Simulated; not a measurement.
# Hf2O3: a trial structure relaxed

Aim: relax Hf2O3 from this start, A-type sesquioxide type (P-3m1, No. 164), and see where it ends.

Method: DFT PBE, scalar-relativistic, plane waves, PAW.

## Step 1: The structure to begin with

It takes space group P-3m1 (No. 164, trigonal). The conventional cell has a = 3.552 Å, b = 3.552 Å, c = 5.527 Å, α = 90.00°, β = 90.00°, γ = 120.00°. Hf (site symmetry 3m) has 7 O at 2.14 to 2.46 Å as nearest neighbours. O (site symmetry -3m) is surrounded by 6 Hf at 2.46 Å. Around O (site symmetry 3m) lie 4 Hf at 2.14 to 2.21 Å.

Structure file:

```cif
data_structure
_symmetry_space_group_name_H-M 'P-3m1'
_symmetry_Int_Tables_number 164
_cell_length_a 3.5523
_cell_length_b 3.5523
_cell_length_c 5.5268
_cell_angle_alpha 90.000
_cell_angle_beta 90.000
_cell_angle_gamma 120.000
_cell_volume 60.40
loop_
_atom_site_label
_atom_site_type_symbol
_atom_site_symmetry_multiplicity
_atom_site_Wyckoff_symbol
_atom_site_fract_x
_atom_site_fract_y
_atom_site_fract_z
_atom_site_occupancy
Hf1 Hf 2 d 0.33333 0.66667 0.24500 1
O1 O 1 a 0.00000 0.00000 0.00000 1
O2 O 2 d 0.33333 0.66667 0.64500 1
```

## Step 2: Probe: one point at the start

File input.yaml:

```yaml
crystal:
  lattice:
    - [3.5522846274, 0.0, 0.0]
    - [-1.7761423137, 3.0763687288, 0.0]
    - [0.0, 0.0, 5.5267778594]
  atoms:
    - { symbol: Hf, position: [0.3333333333, 0.6666666667, 0.245] }
    - { symbol: Hf, position: [0.6666666667, 0.3333333333, 0.755] }
    - { symbol: O, position: [0.0, 0.0, 0.0] }
    - { symbol: O, position: [0.3333333333, 0.6666666667, 0.645] }
    - { symbol: O, position: [0.6666666667, 0.3333333333, 0.355] }
basis:
  ecutwfc: 420
kpoints:
  mp_grid: { grid: [6, 6, 4] }
hamiltonian:
  xc: pbe
scf:
  occupations: { method: gaussian, width: 0.1 }
  lower_state_search: "off"
output:
  forces: true
  stress: true
  eigenvalues: true
```

Launch:

```sh
dft run input.yaml --threads 1 --pin off --max-ram 2560MiB --backend cpu --events-out ev --progress --plain --runs-dir out
```

Standard output (excerpt; [...] marks lines left out):

```text
Warning: RAYON_NUM_THREADS=1 ignored (pool sized by the plan → 1); use --threads N
[...]
Pseudopotentials: kind: paw
Pseudopotential: Hf, paw, valence charge 26, recommended cutoff 420 eV (normal), Hf.paw
Pseudopotential: O, paw, valence charge 6, recommended cutoff 420 eV (normal), O.paw
Functional definition: PBE
[...]
Crystal: 5 atoms, lattice volume = 60.397 Å³
Basis set: ecut = 420 eV, 1153 PW (Γ), exchange–correlation on 48×48×80 points (8 copies of the dense FFT grid, shifted against one another)
Bands: 42, of which v1, the nominal top of the filled ones, is band 35 counted from 1 (34 counted from 0)
Symmetry: 12 space group operations
Space group: P-3m1 (ITA 164), of the structure as read, at distance tolerance 3.9e-5 Å
[...]
SCF converged after 9 iterations
Free energy (F): -33150.685642 eV
[...]
E sigma→0 (E₀):  -33150.676702 eV
Entropy (-TS):   -0.017881 eV (-3.576 meV/atom)
Fermi energy:    20.120479 eV
[...]
--- Forces (eV/Å), atoms counted from 1 ---
  atom   1  Hf     0.00000000     0.00000000    -0.97085597
  atom   2  Hf    -0.00000000    -0.00000000     0.97085597
  atom   3  O     -0.00000000     0.00000000     0.00000000
  atom   4  O     -0.00000000     0.00000000     0.34926975
  atom   5  O      0.00000000    -0.00000000    -0.34926975
[...]
--- Stress (GPa, compression-positive) ---
       -3.802612       0.000000       0.000000
        0.000000      -3.802612       0.000000
        0.000000       0.000000      -2.061191
  P = ⅓ Tr σ = -3.2221 GPa (-32.221 kbar)
--- Band table (eV; the first three rows and the last of 24) ---
[...]
```

Wall time 5.8 s (1 thread of Arm Neoverse N1, shared host); peak memory 0.34 GiB.

The probe gives pressure -3.2 GPa, largest force 0.97 eV/Å, gap on this mesh none (metal). With stress or forces this large, a rough relaxation on a coarse mesh goes ahead of the careful one.

(Part 1 of 3 ends here.)
